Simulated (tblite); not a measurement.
# C4H7NOSi: the cost of one run

Computed with tblite 0.8.0 and PySCF 2.14.0, with density-fitted response routines of our own, on a single molecule, in the gas phase or a continuum. Atoms count from 0, in the outputs and in this text.

## 1. The starting structure

14 atoms, charge 0, multiplicity 1; geometry from: force field or distance geometry start.

Bonds of the start (Å): C0–C1 1.32, C1–O2 1.38, O2–Si3 1.74, Si3–C4 1.88, C4–C5 1.47, C5–N6 1.17, C0–H7 1.08, C0–H8 1.08, C1–H9 1.11, Si3–H10 1.47, Si3–H11 1.45, C4–H12 1.09, C4–H13 1.10.

## 2. Geometry optimisation with GFN2-xTB

What the job is given:

```
{"job": {"kind": "relax", "xc": "GFN2-xTB", "basis": "xTB"}, "charge": 0, "multiplicity": 1}
C      2.594300     0.597800     0.466600
C      2.046100    -0.363800     1.185700
O      0.883200    -1.001000     0.811800
Si    -0.283700    -0.096100    -0.100300
C     -2.031700    -0.746000     0.142700
C     -2.927000     0.403600    -0.035000
N     -3.643500     1.311800    -0.175300
H      3.500800     1.116800     0.736700
H      2.089600     0.891000    -0.439200
H      2.568600    -0.654700     2.118000
H     -0.333100     1.252400     0.492200
H     -0.029200    -0.105800    -1.530100
H     -2.333900    -1.498000    -0.591900
H     -2.101100    -1.108500     1.175900
```

Launch:

```sh
> OMP_NUM_THREADS=1 python probes_run.py task.json out
```

The driver reads the jobs from task.json and runs them one after another.

**Question.** How long does this first job take on 1 thread of Arm Neoverse N1, shared host, and how much memory does it need?

About 1.1 s, with a peak of 0.18 GiB.
